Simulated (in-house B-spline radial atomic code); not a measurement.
# Ra⁺ in a hard spherical wall, part 2 of 2

Aim: energy and levels of Ra⁺ squeezed by an impenetrable sphere of shrinking radius. More than one configuration is followed.

Calculated with an in-house B-spline radial atomic code; non-relativistic PBE, spin-polarised. Aim: energy and levels of Ra⁺ squeezed by an impenetrable sphere of shrinking radius. More than one configuration is followed.

### Step 7. Wall at 1.85 bohr, configuration [Xe] 4f14 5d10 6s2 6p5 7s1 7f1

The run's settings:

```ini
Z = 88
electrons = 87.0
configuration = [Xe] 4f14 5d10 6s2 6p5 7s1 7f1
hamiltonian = nr
method = pbe,pbe
spin_polarised = True
wall_radius = 1.85
```

Results of the run:

```text
status: converged
scf [iteration, energy, orbital gradient]:
  - [1, -23036.20819, 1.14]
  - [2, -23037.5110313, 0.11]
  - [3, -23037.5908764, 0.0387]
  - [4, -23037.6003047, 0.0151]
  - [5, -23037.601707, 0.00307]
  - [6, -23037.6018054, 0.000193]
  - [7, -23037.6018056, 4.31e-05]
  - [8, -23037.6018056, 2.92e-06]
  - [9, -23037.6018056, 2.01e-08]
energy [hartree]: {"total": -23037.6018056, "kinetic": 23260.2820162, "nuclear": -55240.7519657, "coulomb": 9355.26340946, "xc": -412.395265557}
orbitals [hartree, bohr; first row names the columns]:
  - ["name", "occ", "eps", "<r>"]
  - ["1s up", 1.0, -3360.3081, 0.01719]
  - ["1s down", 1.0, -3360.2943, 0.01719]
  - ["2s up", 1.0, -573.03474, 0.072081]
  - ["2s down", 1.0, -573.02517, 0.072081]
  - ["2p up", 3.0, -553.26443, 0.060819]
  - ["2p down", 3.0, -553.25336, 0.060819]
  - ["3s up", 1.0, -138.54695, 0.18024]
  - ["3s down", 1.0, -138.52042, 0.18024]
  - ["3p up", 3.0, -128.98028, 0.17115]
  - ["3p down", 3.0, -128.95409, 0.17115]
  - ["3d up", 5.0, -111.10994, 0.14863]
  - ["3d down", 5.0, -111.08819, 0.14863]
  - ["4s up", 1.0, -30.722521, 0.38954]
  - ["4s down", 1.0, -30.698335, 0.38943]
  - ["4p up", 3.0, -26.400455, 0.39037]
  - ["4p down", 3.0, -26.375118, 0.39024]
  - ["4d up", 5.0, -18.369956, 0.39005]
  - ["4d down", 5.0, -18.343083, 0.38989]
  - ["5s up", 1.0, -4.1232317, 0.84268]
  - ["5s down", 1.0, -4.0789477, 0.84226]
  - ["5p up", 3.0, -2.5842134, 0.88203]
  - ["5p down", 3.0, -2.5388728, 0.88128]
  - ["4f up", 7.0, -7.3274563, 0.38652]
  - ["4f down", 7.0, -7.2967668, 0.3863]
  - ["5d up", 5.0, 0.087500774, 0.96459]
  - ["5d down", 5.0, 0.13680058, 0.96317]
  - ["6s up", 1.0, 3.6253383, 1.1658]
  - ["6s down", 1.0, 3.701422, 1.1654]
  - ["6p up", 3.0, 4.6595095, 1.1543]
  - ["6p down", 2.0, 4.735056, 1.1541]
  - ["7s up", 1.0, 14.228071, 1.1061]
  - ["7f up", 1.0, 20.108482, 1.0246]
sum_r [bohr^k]: {"-1": 627.7358, "1": 42.69407, "2": 36.40144}
pressure [GPa]: 84358.58
energy_minus_base [hartree]: 60.3962814
```

It took 0.18 s on 1 thread, shared host.

### Step 8. Wall at 9.48 bohr, configuration [Xe] 4f14 5d10 6s1 6p6 7s1 7f1

The run's settings:

```ini
Z = 88
electrons = 87.0
configuration = [Xe] 4f14 5d10 6s1 6p6 7s1 7f1
hamiltonian = nr
method = pbe,pbe
spin_polarised = True
wall_radius = 9.48
```

Results of the run:

```text
status: converged
scf [iteration, energy, orbital gradient]:
  - [1, -23091.7243083, 1.14]
  - [2, -23093.9292865, 0.349]
  - [3, -23096.4104994, 0.0336]
  - [4, -23096.4443019, 0.0112]
  - [5, -23096.4485469, 0.00345]
  - [6, -23096.4488598, 0.000776]
  - [7, -23096.4488784, 0.00021]
  - [8, -23096.4488797, 0.000111]
  - [9, -23096.4488799, 1.06e-05]
  - [10, -23096.4488799, 1.45e-06]
  - [11, -23096.4488799, 8.86e-08]
energy [hartree]: {"total": -23096.4488799, "kinetic": 23092.3637427, "nuclear": -54794.6187029, "coulomb": 9010.65779513, "xc": -404.851714848}
orbitals [hartree, bohr; first row names the columns]:
  - ["name", "occ", "eps", "<r>"]
  - ["1s up", 1.0, -3365.2638, 0.017189]
  - ["1s down", 1.0, -3365.262, 0.017189]
  - ["2s up", 1.0, -577.79516, 0.072075]
  - ["2s down", 1.0, -577.79411, 0.072075]
  - ["2p up", 3.0, -558.05264, 0.060812]
  - ["2p down", 3.0, -558.05155, 0.060812]
  - ["3s up", 1.0, -143.10746, 0.18015]
  - ["3s down", 1.0, -143.10581, 0.18015]
  - ["3p up", 3.0, -133.5564, 0.17105]
  - ["3p down", 3.0, -133.55476, 0.17105]
  - ["3d up", 5.0, -115.72068, 0.14853]
  - ["3d down", 5.0, -115.71927, 0.14853]
  - ["4s up", 1.0, -34.987693, 0.38803]
  - ["4s down", 1.0, -34.9855, 0.38802]
  - ["4p up", 3.0, -30.663028, 0.38854]
  - ["4p down", 3.0, -30.66075, 0.38853]
  - ["4d up", 5.0, -22.628947, 0.38735]
  - ["4d down", 5.0, -22.626553, 0.38733]
  - ["5s up", 1.0, -7.5574654, 0.82057]
  - ["5s down", 1.0, -7.5505178, 0.82028]
  - ["5p up", 3.0, -5.9613845, 0.86243]
  - ["5p down", 3.0, -5.9537187, 0.86185]
  - ["4f up", 7.0, -11.583343, 0.38056]
  - ["4f down", 7.0, -11.580749, 0.38053]
  - ["5d up", 5.0, -3.2283145, 0.98378]
  - ["5d down", 5.0, -3.2172134, 0.98179]
  - ["6s up", 1.0, -1.4223095, 1.8457]
  - ["6p up", 3.0, -0.99085891, 2.0765]
  - ["6p down", 3.0, -0.95693681, 2.0765]
  - ["7s up", 1.0, -0.3303328, 4.209]
  - ["7f up", 1.0, 0.1981197, 5.448]
sum_r [bohr^k]: {"-1": 622.6661, "1": 56.32692, "2": 110.7773}
pressure [GPa]: 2.138298
energy_minus_base [hartree]: 1.54920705
```

It took 0.26 s on 1 thread, shared host.

### Step 9. Wall at 3.62 bohr, configuration [Xe] 4f14 5d10 6s1 6p6 7s1 7f1

Settings: those of step 8 with these lines changed.

```diff
@@ -6,2 +6,2 @@
 spin_polarised = True
-wall_radius = 9.48
+wall_radius = 3.62
```

Results of the run:

```text
status: converged
scf [iteration, energy, orbital gradient]:
  - [1, -23089.702088, 1.14]
  - [2, -23090.5327599, 0.302]
  - [3, -23091.6997174, 0.0364]
  - [4, -23091.7044288, 0.0127]
  - [5, -23091.7048051, 0.00233]
  - [6, -23091.7048195, 0.00041]
  - [7, -23091.704821, 4.09e-05]
  - [8, -23091.704821, 9.19e-06]
  - [9, -23091.704821, 3.85e-07]
energy [hartree]: {"total": -23091.704821, "kinetic": 23104.2121852, "nuclear": -54857.178985, "coulomb": 9067.1032663, "xc": -405.84128748}
orbitals [hartree, bohr; first row names the columns]:
  - ["name", "occ", "eps", "<r>"]
  - ["1s up", 1.0, -3364.5594, 0.017189]
  - ["1s down", 1.0, -3364.5565, 0.017189]
  - ["2s up", 1.0, -577.09233, 0.072074]
  - ["2s down", 1.0, -577.09025, 0.072074]
  - ["2p up", 3.0, -557.35032, 0.060812]
  - ["2p down", 3.0, -557.34829, 0.060812]
  - ["3s up", 1.0, -142.40673, 0.18015]
  - ["3s down", 1.0, -142.40046, 0.18015]
  - ["3p up", 3.0, -132.85502, 0.17106]
  - ["3p down", 3.0, -132.84906, 0.17106]
  - ["3d up", 5.0, -115.01797, 0.14853]
  - ["3d down", 5.0, -115.01323, 0.14853]
  - ["4s up", 1.0, -34.30575, 0.38812]
  - ["4s down", 1.0, -34.300638, 0.3881]
  - ["4p up", 3.0, -29.981311, 0.38866]
  - ["4p down", 3.0, -29.975942, 0.38863]
  - ["4d up", 5.0, -21.947514, 0.38751]
  - ["4d down", 5.0, -21.941606, 0.38747]
  - ["5s up", 1.0, -6.9301197, 0.8229]
  - ["5s down", 1.0, -6.9116136, 0.82268]
  - ["5p up", 3.0, -5.3400022, 0.86599]
  - ["5p down", 3.0, -5.3210202, 0.86543]
  - ["4f up", 7.0, -10.90123, 0.38093]
  - ["4f down", 7.0, -10.893969, 0.38085]
  - ["5d up", 5.0, -2.6263232, 0.99445]
  - ["5d down", 5.0, -2.6037561, 0.99188]
  - ["6s up", 1.0, -0.95263199, 1.8262]
  - ["6p up", 3.0, -0.51326173, 1.9586]
  - ["6p down", 3.0, -0.4557345, 1.9555]
  - ["7s up", 1.0, 0.99563498, 2.262]
  - ["7f up", 1.0, 3.6331825, 2.0312]
sum_r [bohr^k]: {"-1": 623.377, "1": 50.36399, "2": 63.26391}
pressure [GPa]: 864.7486
energy_minus_base [hartree]: 6.29326599
```

Wall time 0.19 s (1 thread, shared host).

### Step 10. Wall at 1.85 bohr, configuration [Xe] 4f14 5d10 6s1 6p6 7s1 7f1

Settings: those of step 9 with these lines changed.

```diff
@@ -6,2 +6,2 @@
 spin_polarised = True
-wall_radius = 3.62
+wall_radius = 1.85
```

Results of the run:

```text
status: converged
scf [iteration, energy, orbital gradient]:
  - [1, -23035.1759929, 1.14]
  - [2, -23036.4788712, 0.108]
  - [3, -23036.5574261, 0.0387]
  - [4, -23036.5667988, 0.0151]
  - [5, -23036.568199, 0.00303]
  - [6, -23036.5682962, 0.000188]
  - [7, -23036.5682965, 3.94e-05]
  - [8, -23036.5682965, 2.84e-06]
  - [9, -23036.5682965, 2.14e-08]
energy [hartree]: {"total": -23036.5682965, "kinetic": 23260.9359586, "nuclear": -55241.4096717, "coulomb": 9356.32032754, "xc": -412.414910985}
orbitals [hartree, bohr; first row names the columns]:
  - ["name", "occ", "eps", "<r>"]
  - ["1s up", 1.0, -3360.2767, 0.01719]
  - ["1s down", 1.0, -3360.2631, 0.01719]
  - ["2s up", 1.0, -573.01178, 0.072082]
  - ["2s down", 1.0, -573.00153, 0.072082]
  - ["2p up", 3.0, -553.2386, 0.060819]
  - ["2p down", 3.0, -553.2287, 0.060819]
  - ["3s up", 1.0, -138.53033, 0.18024]
  - ["3s down", 1.0, -138.50356, 0.18024]
  - ["3p up", 3.0, -128.96285, 0.17115]
  - ["3p down", 3.0, -128.93714, 0.17115]
  - ["3d up", 5.0, -111.09192, 0.14864]
  - ["3d down", 5.0, -111.07077, 0.14863]
  - ["4s up", 1.0, -30.710216, 0.38956]
  - ["4s down", 1.0, -30.686055, 0.38944]
  - ["4p up", 3.0, -26.387989, 0.39039]
  - ["4p down", 3.0, -26.36295, 0.39026]
  - ["4d up", 5.0, -18.357485, 0.39008]
  - ["4d down", 5.0, -18.331028, 0.38992]
  - ["5s up", 1.0, -4.1181351, 0.84296]
  - ["5s down", 1.0, -4.0747876, 0.84238]
  - ["5p up", 3.0, -2.5797984, 0.88235]
  - ["5p down", 3.0, -2.5349997, 0.88141]
  - ["4f up", 7.0, -7.3151501, 0.38658]
  - ["4f down", 7.0, -7.2849526, 0.38637]
  - ["5d up", 5.0, 0.090525608, 0.96495]
  - ["5d down", 5.0, 0.14017584, 0.96333]
  - ["6s up", 1.0, 3.6269567, 1.1657]
  - ["6p up", 3.0, 4.6615577, 1.1542]
  - ["6p down", 3.0, 4.7365976, 1.1543]
  - ["7s up", 1.0, 14.230697, 1.1061]
  - ["7f up", 1.0, 20.112057, 1.0245]
sum_r [bohr^k]: {"-1": 627.7433, "1": 42.68838, "2": 36.39722}
pressure [GPa]: 84984.01
energy_minus_base [hartree]: 61.4297905
```

Run time: 0.26 s. Hardware: 1 thread, shared host.

### Step 11. Results

This closing draws on all 2 parts.

| configuration | radius (bohr) | energy above the free system (eV) | pressure (GPa) | highest level (eV) |
| --- | --- | --- | --- | --- |
| [Rn] 7s1 | 9.48 | 0.0934 | 0.0918 | -7.065 (7s up) |
| [Rn] 7s1 | 3.62 | 47.263 | 461 | 28.054 (7s up) |
| [Rn] 7s1 | 1.85 | 1224.28 | 73635 | 387.33 (7s up) |
| [Xe] 4f14 5d10 6s2 6p5 7s1 7f1 | 9.48 | 30.445 | 2.16 | 5.473 (7f up) |
| [Xe] 4f14 5d10 6s2 6p5 7s1 7f1 | 3.62 | 159.26 | 855 | 99.189 (7f up) |
| [Xe] 4f14 5d10 6s2 6p5 7s1 7f1 | 1.85 | 1643.47 | 84359 | 547.18 (7f up) |
| [Xe] 4f14 5d10 6s1 6p6 7s1 7f1 | 9.48 | 42.156 | 2.14 | 5.391 (7f up) |
| [Xe] 4f14 5d10 6s1 6p6 7s1 7f1 | 3.62 | 171.25 | 865 | 98.864 (7f up) |
| [Xe] 4f14 5d10 6s1 6p6 7s1 7f1 | 1.85 | 1671.59 | 84984 | 547.28 (7f up) |

For [Rn] 7s1 the energy above the free reference is 0.0934 eV at 9.48 bohr and 1224.28 eV at 1.85 bohr, where the electrons press on it with 73635 GPa. Its highest level passes zero between 9.48 and 3.62 bohr; in smaller spheres the level is positive, pushed up by confinement, and the wall keeps the electron in. Of [Rn] 7s1 and [Xe] 4f14 5d10 6s2 6p5 7s1 7f1, the first stays lower at every radius that both share. At 1.85 bohr the lowest of all 3 is [Rn] 7s1. A hard wall is a crude model of an atom's surroundings.
